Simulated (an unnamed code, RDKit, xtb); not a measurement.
# C3H8O3SSi: which of the isomers drawn lies lowest?

A sample of isomers of C3H8O3SSi is drawn. Aim: find which of them has the lowest free energy at 298.15 K, then its properties. The sample is small against all isomers, and the most stable one of this formula need not be in it.

Plan: many cheap relaxations first (GFN2-xTB), then density-functional screening, relaxation at PBE0-D3(BJ)/def2-SVP, vibrations (at GFN2-xTB) and a final energy. The numbers are computed, not measured.

## 1. Drawing up candidates

Isomers were taken from a list of plausible structures; this is a sample, not all of them. That gives 14 candidates.

| label | SMILES | spin |
| --- | --- | --- |
| c206 | CS(=O)(=O)[C@@H]1OC[SiH2]1 | singlet |
| c237 | C[S@@](=O)[C@H]([SiH3])C(=O)O | singlet |
| c260 | COCOC(=S)O[SiH3] | singlet |
| c297 | O=S1(=O)C[C@H]([SiH3])CO1 | singlet |
| c372 | O=S1(=O)CC[C@H]([SiH3])O1 | singlet |
| c395 | O=S1(=O)CC[C@@H]1O[SiH3] | singlet |
| c396 | C=COS(=O)(=O)C[SiH3] | singlet |
| c444 | C[S@@](=O)[C@H](C=O)O[SiH3] | singlet |
| c487 | S[Si@@H]1OCCOCO1 | singlet |
| c685 | C=C(CO[SiH2]O)[SH]=O | singlet |
| c689 | C[SiH2]C(=O)C[SH](=O)=O | singlet |
| c857 | C=CS(=O)(=O)CO[SiH3] | singlet |
| c873 | O[SiH](O)O[C@@H]1CCS1 | singlet |
| c952 | C[S@](=O)CC(=O)O[SiH3] | singlet |

Candidates are built by distance geometry, with a force field where one applies, in up to four conformers (letters a to d).

Q: Predict the outcome of this search (final energies at CCSD(T)/def2-SVP + MP2/def2-TZVPP - MP2/def2-SVP).

| quantity | value |
| --- | --- |
| lowest structure found | O[SiH](O)O[C@@H]1CCS1, singlet |
| next finalist | S[Si@@H]1OCCOCO1, singlet, 22.1 kcal/mol higher in G |
| share at equilibrium, among the finalists | 100.0 % |

`O[SiH](O)O[C@@H]1CCS1` comes out lowest. Among the finalists first place is clear (22.1 kcal/mol); structures outside the list aren't covered. PBE0-D3(BJ)/def2-SVP, HF/def2-SVP and MP2/def2-SVP already put its bonding pattern lowest among the structures in one piece. 4 minima inside the window were never screened. Lowest found is not proven lowest: the search is finite, and each finalist counts with one conformer. Only 14 drawn patterns were tried, so whole families of isomers are missing, and the result ranks this sample alone. The lowest isomer need not be the one that is made and kept in a bottle, which depends on barriers.
